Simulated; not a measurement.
# NaH2: from a guess to a relaxed structure, part 3 of 3

The task: take a trial cell of NaH2 to zero force and stress.

DFT PBE, scalar-relativistic, plane waves, PAW. The steps go on from the part before.

## 4. Changed: mp_grid.grid [7, 7, 7], mp_grid.shift [0.5, 0.5, 0.5]

input.yaml

```yaml
crystal:
  lattice:
    - [0.0, 3.1170515332, 3.1170515332]
    - [3.1170515332, 0.0, 3.1170515332]
    - [3.1170515332, 3.1170515332, 0.0]
  atoms:
    - { symbol: Na, position: [0.0, 0.0, 0.0] }
    - { symbol: Na, position: [0.25, 0.25, 0.25] }
    - { symbol: H, position: [0.625, 0.625, 0.625] }
    - { symbol: H, position: [0.125, 0.625, 0.625] }
    - { symbol: H, position: [0.625, 0.625, 0.125] }
    - { symbol: H, position: [0.625, 0.125, 0.625] }
basis:
  ecutwfc: 420
kpoints:
  mp_grid: { grid: [7, 7, 7], shift: [0.5, 0.5, 0.5] }
hamiltonian:
  xc: pbe
scf:
  occupations: { method: gaussian, width: 0.1 }
output:
  forces: true
  eigenvalues: true
  stress: true
```

Command:

```bash
> dft run input.yaml --threads 1 --pin off --max-ram 2048MiB --backend cpu --events-out ev --progress --plain --runs-dir out
```

Standard output (excerpt; [...] marks lines left out):

```text
Warning: crystal.symmetry: narrowed to the stabiliser of the k-point mesh — unitary ops 48 → 12; excluded 36 operations that carry a point of the 7×7×7 mesh (shift [0.5, 0.5, 0.5]) off the mesh (the run samples exactly the mesh kpoints.mp_grid names, as under crystal.symmetry.detect: [...]
Warning: RAYON_NUM_THREADS=1 ignored (pool sized by the plan → 1); use --threads N
[...]
Pseudopotentials: kind: paw
Pseudopotential: Na, paw, valence charge 9, recommended cutoff 420 eV (normal), Na.paw
Pseudopotential: H, paw, valence charge 1, recommended cutoff 420 eV (normal), H.paw
Functional definition: PBE
[...]
  atom   3  H     -0.00000000     0.00000000     0.00000000
  atom   4  H      0.00000000     0.00000000     0.00000000
  atom   5  H      0.00000000    -0.00000000     0.00000000
  atom   6  H     -0.00000000    -0.00000000     0.00000000
[...]
--- Stress (GPa, compression-positive) ---
       -0.000500      -0.004385      -0.004385
       -0.004385      -0.000500      -0.004385
       -0.004385      -0.004385      -0.000500
  P = ⅓ Tr σ = -0.0005 GPa (-0.005 kbar)
--- Band table (eV; the first three rows and the last of 44) ---
  k-point 0: bands = ["-49.8249", "-49.7534", "-21.7983", "-21.7983", "-21.7973", "-21.6307", "-21.6293", "-21.6293", "-4.4135", "2.8564", "3.0255", "3.0255", "8.3517", "9.1341", "9.1341", "10.0823", "10.5354"]
[...]
```

It took 2.2 s on 1 thread of Arm Neoverse V1, shared host; peak memory 0.3 GiB.

| run | ending | energy change | pressure (GPa) | gap (eV) | force (eV/Å) | cycles | time |
| --- | --- | --- | --- | --- | --- | --- | --- |
| step 3 | converged | 0 | 0.0 | 0.00 | 0.00 | - | 21 s |
| variant | converged | +0.2 meV/atom | 0.0 | 0.00 | 0.00 | 6 | 2.2 s |

Changing the k-point mesh hardly moves the energy: +0.2 meV/atom.

## 5. Relaxation repeated from the relaxed cell

input.yaml

```yaml
crystal:
  lattice:
    - [0.0, 3.1170515332, 3.1170515332]
    - [3.1170515332, 0.0, 3.1170515332]
    - [3.1170515332, 3.1170515332, 0.0]
  atoms:
    - { symbol: Na, position: [0.0, 0.0, 0.0] }
    - { symbol: Na, position: [0.25, 0.25, 0.25] }
    - { symbol: H, position: [0.625, 0.625, 0.625] }
    - { symbol: H, position: [0.125, 0.625, 0.625] }
    - { symbol: H, position: [0.625, 0.625, 0.125] }
    - { symbol: H, position: [0.625, 0.125, 0.625] }
basis:
  ecutwfc: 420
kpoints:
  mp_grid: { grid: [10, 10, 10] }
hamiltonian:
  xc: pbe
scf:
  occupations: { method: gaussian, width: 0.1 }
output:
  forces: true
  stress: true
  eigenvalues: true
relax:
  adjacent_minimum: "off"
  f_tol: 0.01
  max_steps: 80
  cell: { stress_tol: 0.05 }
```

Command:

```bash
> dft run input.yaml --threads 1 --pin off --max-ram 2048MiB --backend cpu --events-out ev --progress --plain --runs-dir out
```

Standard output (excerpt; [...] marks lines left out):

```text
Warning: RAYON_NUM_THREADS=1 ignored (pool sized by the plan → 1); use --threads N
[...]
[... 4 set-up lines as earlier in the session ...]
[...]
Crystal: 6 atoms, lattice volume = 60.571 Å³
[...]
  cell:  # Å, volume = 60.5706 Å³
    - [0.0, 3.1170515332, 3.1170515332]
    - [3.1170515332, 0.0, 3.1170515332]
    - [3.1170515332, 3.1170515332, 0.0]
  atoms:
    - { symbol: Na, position: [0.0, 0.0, 0.0] }
    - { symbol: Na, position: [0.25, 0.25, 0.25] }
    - { symbol: H, position: [0.625, 0.625, 0.625] }
    - { symbol: H, position: [0.1250000000000001, 0.625, 0.625] }
    - { symbol: H, position: [0.625, 0.625, 0.1250000000000001] }
    - { symbol: H, position: [0.625, 0.1250000000000001, 0.625] }
```

Wall time 5.8 s (1 thread of Arm Neoverse V1, shared host); peak memory 0.33 GiB.

The steps of the relaxation:

| step | energy from step 1 (eV/cell) | largest force component (eV/Å) | pressure (GPa) | volume (Å³) |
| --- | --- | --- | --- | --- |
| 1 | 0.0000 | 0.0000 | 0.00 | 60.57 |
| 2 | 0.0000 | 0.0000 | 0.00 | 60.57 |

Step 1 is the start. Step 2 repeats the geometry before it on a plane-wave basis chosen anew for that cell, so its energy need not be comparable with the rows above.

Lengths and angles in the start's conventional setting:

|  | before | after | change |
| --- | --- | --- | --- |
| a (Å) | 6.234 | 6.234 | 0.0 % |
| b (Å) | 6.234 | 6.234 | 0.0 % |
| c (Å) | 6.234 | 6.234 | 0.0 % |
| volume (Å³/atom) | 10.10 | 10.10 | 0.0 % |
| shortest distance (Å) | 2.204 | 2.204 | 0.0 % |
| space group (0.01 Å) | Fd-3m | Fd-3m | same |

The run keeps the 48 symmetry operations of the start, so it could not have lowered the symmetry.

## 6. Changing settings: lower_state_search standard, accuracy high, ecutwfc left out

Changes to input.yaml since step 5:

```diff
@@ -12,4 +12,2 @@
     - { symbol: H, position: [0.625, 0.125, 0.625] }
-basis:
-  ecutwfc: 420
 kpoints:
@@ -20,10 +18,7 @@
   occupations: { method: gaussian, width: 0.1 }
+  lower_state_search: standard
 output:
   forces: true
+  eigenvalues: true
   stress: true
-  eigenvalues: true
-relax:
-  adjacent_minimum: "off"
-  f_tol: 0.01
-  max_steps: 80
-  cell: { stress_tol: 0.05 }
+accuracy: high
```

Command:

```bash
> dft run input.yaml --threads 1 --pin off --max-ram 2048MiB --backend cpu --events-out ev --progress --plain --runs-dir out
```

Standard output (excerpt; [...] marks lines left out):

```text
Warning: RAYON_NUM_THREADS=1 ignored (pool sized by the plan → 1); use --threads N
[...]
[... 4 set-up lines as earlier in the session ...]
[...]
Crystal: 6 atoms, lattice volume = 60.571 Å³
[...]
  atom   6  H      0.00000000     0.00000000     0.00000000
[...]
--- Stress (GPa, compression-positive) ---
       -0.003629      -0.000000      -0.000000
        0.000000      -0.003629       0.000000
       -0.000000      -0.000000      -0.003629
  P = ⅓ Tr σ = -0.0036 GPa (-0.036 kbar)
--- Band table (eV; the first three rows and the last of 47) ---
  k-point 0: bands = ["-49.8247", "-49.7519", "-21.7961", "-21.7961", "-21.7961", "-21.6296", "-21.6296", "-21.6296", "-4.4662", "3.0473", "3.0473", "3.0473", "9.0692", "9.0692", "9.0692", "9.2250", "10.3496"]
[...]
```

Run time: 3 s. Hardware: 1 thread of Arm Neoverse V1, shared host; peak memory 0.33 GiB.

| run | ending | energy change | pressure (GPa) | gap (eV) | force (eV/Å) | cycles | time |
| --- | --- | --- | --- | --- | --- | --- | --- |
| step 5 | converged | 0 | 0.0 | 0.00 | 0.00 | - | 5.8 s |
| variant | converged | 0.0 meV/atom | 0.0 | 0.00 | 0.00 | 8 | 3 s |

The changed input (search for lower states and accuracy level) leaves the energy the same to the digits printed.

## 7. Results

This closing draws on all 3 parts. Changes of volume or cell count from the first structure of part 1.

| quantity | value |
| --- | --- |
| symmetry at the end (tolerance 0.05 Å) | space group Fd-3m (No. 227) |
| conventional cell | a = 6.234 Å, b = 6.234 Å, c = 6.234 Å, α = 90.00°, β = 90.00°, γ = 90.00° |
| volume | 10.10 Å³/atom |
| energy over the elements (uncorrected; H, N, O, F and Cl as molecules) | +0.81 eV/atom |
| gap on the mesh | none (metal) |

In words: The space group Fd-3m (No. 227) is kept, and the volume per atom shrinks by 13.1 % from the first guess. With a positive formation energy it can't be a ground state. No finished test with a distortion of lower symmetry is shown, so the end may be a saddle point.
